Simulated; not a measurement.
# B3Au: a trial structure relaxed, part 2 of 3

Where does B3Au go from the start given, BiF3 (D0_3) type (Fm-3m, No. 225)?

DFT PBE, scalar-relativistic, plane waves, PAW.

**4. Full relaxation (candidate A)**

The input, input.yaml:

```yaml
crystal:
  lattice:
    - [0.0, 2.7304904637, 2.7304904637]
    - [2.7304904637, 0.0, 2.7304904637]
    - [2.7304904637, 2.7304904637, 0.0]
  atoms:
    - { symbol: B, position: [0.5, 0.5, 0.5] }
    - { symbol: B, position: [0.25, 0.25, 0.25] }
    - { symbol: B, position: [0.75, 0.75, 0.75] }
    - { symbol: Au, position: [0.0, 0.0, 0.0] }
basis:
  ecutwfc: 420
kpoints:
  mp_grid: { grid: [14, 14, 14] }
hamiltonian:
  xc: pbe
scf:
  occupations: { method: gaussian, width: 0.1 }
output:
  forces: true
  stress: true
  eigenvalues: true
relax:
  adjacent_minimum: "off"
  f_tol: 0.01
  max_steps: 80
  cell: { stress_tol: 0.05 }
```

Launch:

```console
$ dft run input.yaml --threads 1 --pin off --max-ram 2560MiB --backend cpu --events-out ev --progress --plain --runs-dir out
```

Log:

```text
Warning: RAYON_NUM_THREADS=1 ignored (pool sized by the plan → 1); use --threads N
Engine: dft, aarch64-unknown-linux-gnu
Pseudopotentials: kind: paw
Pseudopotential: B, paw, valence charge 3, recommended cutoff 420 eV (normal), B.paw
Pseudopotential: Au, paw, valence charge 19, recommended cutoff 420 eV (normal), Au.paw
Functional definition: PBE
  parameter kappa = 0.804
  parameter beta = 0.06672455060314922
  exchange = pbe_x(kappa = kappa, mu = beta*pi^2/3)
  correlation = pbe_c(beta = beta)
Crystal: 4 atoms, lattice volume = 40.715 Å³
Basis set: ecut = 420 eV, 821 PW (Γ), exchange–correlation on 54×54×54 points (8 copies of the dense FFT grid, shifted against one another)
Bands: 18, of which v1, the nominal top of the filled ones, is band 14 counted from 1 (13 counted from 0)
Symmetry: 48 space group operations
Space group: Fm-3m (ITA 225), of the structure as read, at distance tolerance 3.4e-5 Å
k-points: 104 of 2744
Non-local potential: B, projectors of the file, l = 0: 2, l = 1: 2, l = 2: 1
Non-local potential: Au, projectors of the file, l = 0: 3, l = 1: 2, l = 2: 2, l = 3: 1
PAW form: soft (Blöchl's): semilocal exchange-correlation on the pseudo side does not see the compensation charge
PAW one-centre angular grid: B, 110 points (default); XC on 64 Gauss nodes
PAW one-centre angular grid: Au, 590 points (default); XC on 64 Gauss nodes
Initial density: superposition of atomic densities (neutral atoms: chi_scale 0, normalization atom), corrected by the library's trained network
Initial wavefunctions: pseudopotential atomic-orbital guess
Functional: x = pbe(κ = 0.804, μ = 0.2195149727645171), c = pbe(β = 0.06672455060314922)
SCF iter   1: F=—  HF=-13609.412174 eV  |F-HF|=—  |Δ(HF+E_count)|=         —  Δρ=3.23e-3  dr2=2.23e-3  ethr=1.77e-3  ⟨swp⟩=4.7  Hψ=7757  notcnv=0
preconditioner: auto → Kerker (q_TF=auto, 2.563 Å⁻¹)  [metal: Δε(μ)=0.025 eV  Ē_g=8.416 eV  σ=0.100 eV  W_gap=0.14  n_scr=14 (ndim 8)  ℏωp=26.0 eV  f_vac=0.000  D(μ)=1.39/eV (n_scr^D=14)]
SCF iter   2: F=—  HF=-13609.412884 eV  |F-HF|=—  |Δ(HF+E_count)|=   7.10e-4  Δρ=1.58e-3  dr2=3.89e-4  ethr=7.97e-6  ⟨swp⟩=2.1  Hψ=3682  notcnv=0
SCF iter   3: F=—  HF=-13609.412996 eV  |F-HF|=—  |Δ(HF+E_count)|=   1.12e-4  Δρ=4.64e-4  dr2=4.37e-5  ethr=1.39e-6  ⟨swp⟩=2.7  Hψ=2914  notcnv=0
SCF iter   4: F=—  HF=-13609.412993 eV  |F-HF|=—  |Δ(HF+E_count)|=   3.30e-6  Δρ=7.69e-5  dr2=1.31e-6  ethr=1.56e-7  ⟨swp⟩=2.6  Hψ=2999  notcnv=0
iter 5 did not close the SCF: its close was put off for the readings that it lacked (scf_convergence_deferred on its scf_iter line)
SCF iter   5: F=-13609.412993 eV  HF=-13609.412993 eV  |F-HF|=8.59e-9  |Δ(HF+E_count)|=   4.53e-7  Δρ=1.01e-5  dr2=2.34e-8  ethr=4.68e-9  ⟨swp⟩=2.0  Hψ=2918  notcnv=0
SCF iter   6: F=-13609.412993 eV  HF=-13609.412993 eV  |F-HF|=2.26e-10  |Δ(HF+E_count)|=   2.85e-9  Δρ=1.42e-6  dr2=6.06e-10  ethr=8.36e-11  ⟨swp⟩=2.0  Hψ=5565  notcnv=0
the search or the solves at the SCF's close seem to have found levels that the self-consistency loop had missed (the run counts 1). By its estimate they hold under 1e-12 electrons; where the run keeps them, the occupations were computed again with them
SCF 1 converged in 6 iterations: F = -13609.412993 eV  dr2 = 6.06e-10
relax step   1: F+E_penalty+E_count = -13609.41299346 eV  Δ(F+E_penalty+E_count) = +0.000e0 eV  max|allowed force component| = 7.401e-17 eV/Å  Δτ_max = 0.0000 Å  P = +0.568 GPa  Ω = 40.715 Å³  (6 SCF iters, dr2 threshold 1.00e-7 eV, accepted)
Crystal: 4 atoms, lattice volume = 40.874 Å³
Initial density: handed on by an earlier stage of this run
Initial wavefunctions: those handed on with the density
iter 1 solved again at ethr=2.01e-6 eV; its pass at ethr=3.10e-3 eV (dr2=5.64e-4 eV) is discarded
SCF iter   1: F=—  HF=-13609.413256 eV  |F-HF|=—  |Δ(HF+E_count)|=         —  Δρ=9.45e-4  dr2=6.45e-4  ethr=2.01e-6  ⟨swp⟩=1.7  Hψ=8766  notcnv=0
preconditioner: auto → Kerker (q_TF=auto, 2.562 Å⁻¹)  [metal: Δε(μ)=0.017 eV  Ē_g=8.399 eV  σ=0.100 eV  W_gap=0.09  n_scr=14 (ndim 8)  ℏωp=26.0 eV  f_vac=0.000  D(μ)=1.41/eV (n_scr^D=14)]
SCF iter   2: F=—  HF=-13609.413119 eV  |F-HF|=—  |Δ(HF+E_count)|=   1.37e-4  Δρ=2.89e-4  dr2=4.38e-5  ethr=2.01e-6  ⟨swp⟩=2.5  Hψ=2658  notcnv=0
SCF iter   3: F=—  HF=-13609.413096 eV  |F-HF|=—  |Δ(HF+E_count)|=   2.28e-5  Δρ=1.38e-4  dr2=6.45e-6  ethr=1.56e-7  ⟨swp⟩=2.1  Hψ=2799  notcnv=0
SCF iter   4: F=-13609.413094 eV  HF=-13609.413094 eV  |F-HF|=9.13e-9  |Δ(HF+E_count)|=   1.80e-6  Δρ=1.66e-5  dr2=5.51e-8  ethr=1.43e-9  ⟨swp⟩=3.0  Hψ=7884  notcnv=0
SCF 2 converged in 4 iterations: F = -13609.413094 eV  dr2 = 5.51e-8
relax step   2: F+E_penalty+E_count = -13609.41309390 eV  Δ(F+E_penalty+E_count) = -1.004e-4 eV  max|allowed force component| = 3.978e-16 eV/Å  Δτ_max = 0.0000 Å  P = -0.058 GPa  Ω = 40.874 Å³  energy of the carried Pulay correction = -1.515e-4 eV  (4 SCF iters, dr2 threshold 4.00e-7 eV, accepted)
Crystal: 4 atoms, lattice volume = 40.859 Å³
iter 1 solved again at ethr=1.75e-8 eV; its pass at ethr=3.10e-3 eV (dr2=4.89e-6 eV) is discarded
SCF iter   1: F=—  HF=-13609.413116 eV  |F-HF|=—  |Δ(HF+E_count)|=         —  Δρ=9.32e-5  dr2=5.56e-6  ethr=1.75e-8  ⟨swp⟩=1.7  Hψ=8747  notcnv=0
preconditioner: auto → Kerker (q_TF=auto, 2.562 Å⁻¹)  [metal: Δε(μ)=0.008 eV  Ē_g=8.392 eV  σ=0.100 eV  W_gap=0.04  n_scr=14 (ndim 8)  ℏωp=26.0 eV  f_vac=0.000  D(μ)=1.40/eV (n_scr^D=14)]
SCF iter   2: F=—  HF=-13609.413111 eV  |F-HF|=—  |Δ(HF+E_count)|=   5.65e-6  Δρ=2.60e-5  dr2=2.95e-7  ethr=1.75e-8  ⟨swp⟩=2.5  Hψ=2650  notcnv=0
SCF iter   3: F=—  HF=-13609.413111 eV  |F-HF|=—  |Δ(HF+E_count)|=   7.57e-8  Δρ=1.13e-5  dr2=3.37e-8  ethr=1.05e-9  ⟨swp⟩=2.3  Hψ=3335  notcnv=0
SCF iter   4: F=-13609.413111 eV  HF=-13609.413111 eV  |F-HF|=1.09e-10  |Δ(HF+E_count)|=   6.66e-9  Δρ=1.16e-6  dr2=2.69e-10  ethr=2.96e-11  ⟨swp⟩=4.0  Hψ=6695  notcnv=0
SCF 3 converged in 4 iterations: F = -13609.413111 eV  dr2 = 2.69e-10
relax step   3: F+E_penalty+E_count = -13609.41311056 eV  Δ(F+E_penalty+E_count) = -1.666e-5 eV  max|allowed force component| = 2.591e-16 eV/Å  Δτ_max = 0.0000 Å  P = -0.001 GPa  Ω = 40.859 Å³  energy of the carried Pulay correction = -1.376e-4 eV  (4 SCF iters, dr2 threshold 8.28e-9 eV, accepted)
Initial wavefunctions: pseudopotential atomic-orbital guess (no wavefunctions were taken with the density)
iter 1 solved again at ethr=1.67e-8 eV; its pass at ethr=3.10e-3 eV (dr2=4.68e-6 eV) is discarded
SCF iter   1: F=—  HF=-13609.413264 eV  |F-HF|=—  |Δ(HF+E_count)|=         —  Δρ=9.26e-6  dr2=5.08e-9  ethr=1.67e-8  ⟨swp⟩=3.1  Hψ=13191  notcnv=0
preconditioner: auto → Kerker (q_TF=auto, 2.562 Å⁻¹)  [metal: Δε(μ)=0.007 eV  Ē_g=8.393 eV  σ=0.100 eV  W_gap=0.04  n_scr=14 (ndim 8)  ℏωp=26.0 eV  f_vac=0.000  D(μ)=1.41/eV (n_scr^D=14)]
SCF iter   2: F=—  HF=-13609.413267 eV  |F-HF|=—  |Δ(HF+E_count)|=   3.14e-6  Δρ=4.89e-6  dr2=1.41e-9  ethr=1.81e-11  ⟨swp⟩=2.1  Hψ=3275  notcnv=0
SCF iter   3: F=—  HF=-13609.413267 eV  |F-HF|=—  |Δ(HF+E_count)|=   4.13e-9  Δρ=9.03e-7  dr2=9.17e-11  ethr=5.03e-12  ⟨swp⟩=2.0  Hψ=2943  notcnv=0
SCF iter   4: F=-13609.413267 eV  HF=-13609.413267 eV  |F-HF|=1.82e-12  |Δ(HF+E_count)|=  1.36e-10  Δρ=1.32e-7  dr2=5.55e-12  ethr=1.00e-12  ⟨swp⟩=4.3  Hψ=6916  notcnv=0
SCF 4 converged in 4 iterations: F = -13609.413267 eV  dr2 = 5.55e-12
relax step   4: F+E_penalty+E_count = -13609.41326671 eV  Δ(F+E_penalty+E_count) = -1.561e-4 eV  max|allowed force component| = 2.452e-16 eV/Å  Δτ_max = 0.0000 Å  P = +0.001 GPa  Ω = 40.859 Å³  stress off target by 1.21e-3 GPa  SCF on the basis re-selected at this cell (its energy is not comparable with the rows above)  (4 SCF iters)
basis re-selected at this cell: Δ(F+E_penalty+E_count) = -1.561e-4 eV, ΔP = +0.002 GPa vs the last step (what re-selecting the basis moved, of the pressure what is left beyond the Pulay correction that the steps carried, after the strain that the cell walked since its last selection, with what the two solves' SCF thresholds leave and, on support functions, any second-order correction that the steps lacked; it is no measure of the basis error at this ecutwfc). This SCF's stress stands 1.21e-3 GPa from its target on what of the cell is left free (relax.cell.stress_tol is 5.00e-2 GPa) and its largest allowed force component is 2.45e-16 eV/Å (relax.f_tol is 1.00e-2 eV/Å): within both
SCF converged after 4 iterations
Free energy (F): -13609.413267 eV
Harris-Foulkes:  -13609.413267 eV  (|F-HF|=1.82e-12)
Internal energy: -13609.406241 eV  (E = F + TS)
E sigma→0 (E₀):  -13609.409754 eV
Entropy (-TS):   -0.007026 eV (-1.757 meV/atom)
Fermi energy:    14.901972 eV
--- Per-component energies (eV) ---
  E_band       = -271.810014
  E_kinetic    = 724.408360
  E_local      = -2393.104112  (includes V_loc(G=0)·N_el)
  E_nonlocal   = 112.120876
  E_hartree    = 1016.767957
  E_xc         = -319.594711
  E_vxc        = -383.667879  (∫ρ·V_xc dr)
  E_paw        = -9939.196384  (= ΣΔE_a)
  E_vpaw       = -365.104759  (= ΣTr[D̂ρ^β])
  E_aug_tail   = 0.001466  (compensation charges beyond the density's cutoff)
  E_ewald      = -2810.809692
  E_smearing   = -0.007026  (= −TS)
  E_closure    = -0.000000  (closes the sum)
  Σ components = -13609.413267   (vs F -13609.413267, Δ=0.00e0)
--- Forces (eV/Å), atoms counted from 1 ---
  atom   1  B     -0.00000000     0.00000000    -0.00000000
  atom   2  B      0.00000000    -0.00000000     0.00000000
  atom   3  B     -0.00000000     0.00000000    -0.00000000
  atom   4  Au     0.00000000    -0.00000000     0.00000000
  max |Σ_I F_I| component: 7.40e-17 eV/Å
--- Stress (GPa, compression-positive) ---
        0.001213      -0.000000       0.000000
       -0.000000       0.001213      -0.000000
       -0.000000      -0.000000       0.001213
  P = ⅓ Tr σ = 0.0012 GPa (0.012 kbar)
--- Band table (eV; the first three rows and the last of 104) ---
  k-point 0: bands = ["-92.6004", "-44.0036", "-44.0036", "-44.0036", "0.8145", "7.1853", "7.1853", "7.1853", "8.9388", "8.9388", "12.9334", "13.9294", "13.9294", "13.9294", "15.6402", "17.3240", "17.3240", "17.3240"]
  k-point 1: bands = ["-92.6004", "-44.0039", "-44.0037", "-44.0037", "0.8895", "7.0987", "7.2120", "7.2120", "8.8929", "8.8929", "13.0365", "13.5245", "14.0154", "14.0154", "15.9983", "16.4022", "16.9153", "16.9153"]
  k-point 2: bands = ["-92.6004", "-44.0046", "-44.0038", "-44.0038", "1.1129", "6.8584", "7.2797", "7.2797", "8.7876", "8.7876", "12.6850", "13.2588", "14.2398", "14.2398", "15.4717", "16.2771", "16.2771", "16.7440"]
  k-point 103: bands = ["-92.6003", "-44.0076", "-44.0070", "-44.0059", "5.2065", "5.5955", "5.6772", "6.8991", "8.8669", "9.2325", "9.3852", "9.5593", "11.0044", "16.0304", "16.1362", "16.9115", "18.1392", "18.9146"]
--- Relaxed structure (3 steps of the walk, 3 accepted, 1 SCFs on fresh bases) ---
  F+E_penalty+E_count = -13609.41326671 eV   max|allowed force component| = 2.452e-16 eV/Å   (the final SCF, on the basis selected at the relaxed cell)
  cell:  # Å, volume = 40.8591 Å³
    - [-6.042792770262115e-34, 2.7337130645243315, 2.7337130645243315]
    - [2.7337130645243315, -8.861170425957488e-34, 2.7337130645243315]
    - [2.7337130645243315, 2.7337130645243315, 1.1146126321959109e-35]
  atoms:
    - { symbol: B, position: [0.5, 0.5, 0.5] }
    - { symbol: B, position: [0.25, 0.25, 0.25] }
    - { symbol: B, position: [0.7499999999999999, 0.7499999999999999, 0.7499999999999999] }
    - { symbol: Au, position: [-3.6484005068706706e-35, 8.194550918201022e-35, 1.7840196311129712e-35] }
```

It took 14 s on 1 thread of Arm Neoverse V2, shared host; peak memory 0.36 GiB.

Relaxation path:

| step | energy from step 1 (eV/cell) | largest force component (eV/Å) | pressure (GPa) | volume (Å³) |
| --- | --- | --- | --- | --- |
| 1 | 0.0000 | 0.0000 | 0.57 | 40.71 |
| 2 | -0.0001 | 0.0000 | -0.06 | 40.87 |
| 3 | -0.0001 | 0.0000 | 0.00 | 40.86 |
| 4 | -0.0003 | 0.0000 | 0.00 | 40.86 |

Step 1 is the start. Step 4 repeats the geometry before it on a plane-wave basis chosen anew for that cell, so its energy need not be comparable with the rows above.

Lengths and angles in the start's conventional setting:

|  | before | after | change |
| --- | --- | --- | --- |
| a (Å) | 5.461 | 5.467 | +0.1 % |
| b (Å) | 5.461 | 5.467 | +0.1 % |
| c (Å) | 5.461 | 5.467 | +0.1 % |
| volume (Å³/atom) | 10.18 | 10.21 | +0.4 % |
| shortest distance (Å) | 2.365 | 2.367 | +0.1 % |
| space group (0.01 Å) | Fm-3m | Fm-3m | same |

The run keeps the 48 symmetry operations of the start, so it could not have lowered the symmetry.

**5. Reference for the rattle test (candidate A)**

The input, input.yaml:

```yaml
crystal:
  lattice:
    - [-2.7337130645, 0.0, -2.7337130645]
    - [-2.7337130645, -2.7337130645, 0.0]
    - [-5.467426129, 2.7337130645, 2.7337130645]
  atoms:
    - { symbol: B, position: [0.25, 0.25, 0.25] }
    - { symbol: B, position: [0.75, 0.75, 0.75] }
    - { symbol: B, position: [0.625, 0.625, 0.125] }
    - { symbol: B, position: [0.125, 0.125, 0.625] }
    - { symbol: B, position: [0.875, 0.875, 0.375] }
    - { symbol: B, position: [0.375, 0.375, 0.875] }
    - { symbol: Au, position: [0.5, 0.5, 0.5] }
    - { symbol: Au, position: [1.0, 1.0, 0.0] }
basis:
  ecutwfc: 420
kpoints:
  mp_grid: { grid: [8, 8, 8] }
hamiltonian:
  xc: pbe
scf:
  occupations: { method: gaussian, width: 0.1 }
output:
  forces: true
  stress: true
  eigenvalues: true
```

Launch:

```console
$ dft run input.yaml --threads 1 --pin off --max-ram 2560MiB --backend cpu --events-out ev --progress --plain --runs-dir out
```

Log, cut to the lines that bear on the results:

```text
Warning: RAYON_NUM_THREADS=1 ignored (pool sized by the plan → 1); use --threads N
[...]
[... 4 set-up lines as earlier in the session ...]
[...]
Crystal: 8 atoms, lattice volume = 81.718 Å³
[...]
  atom   5  B      0.01496421    -0.01496421    -0.01496421
  atom   6  B      0.01496421    -0.01496421    -0.01496421
  atom   7  Au    -0.00000000    -0.00000000    -0.00000000
  atom   8  Au    -0.00000000    -0.00000000    -0.00000000
[...]
--- Stress (GPa, compression-positive) ---
       -0.347535      -0.066127      -0.066127
       -0.066127      -0.347535       0.066127
       -0.066127       0.066127      -0.347535
  P = ⅓ Tr σ = -0.3475 GPa (-3.475 kbar)
--- Band table (eV; the first three rows and the last of 65) ---
[...]
```

Wall time 7.8 s (1 thread of Arm Neoverse V2, shared host); peak memory 0.41 GiB.

The cell is 2 times the relaxed one, so that distortions of longer period can show.

[end of part 2 of 3]
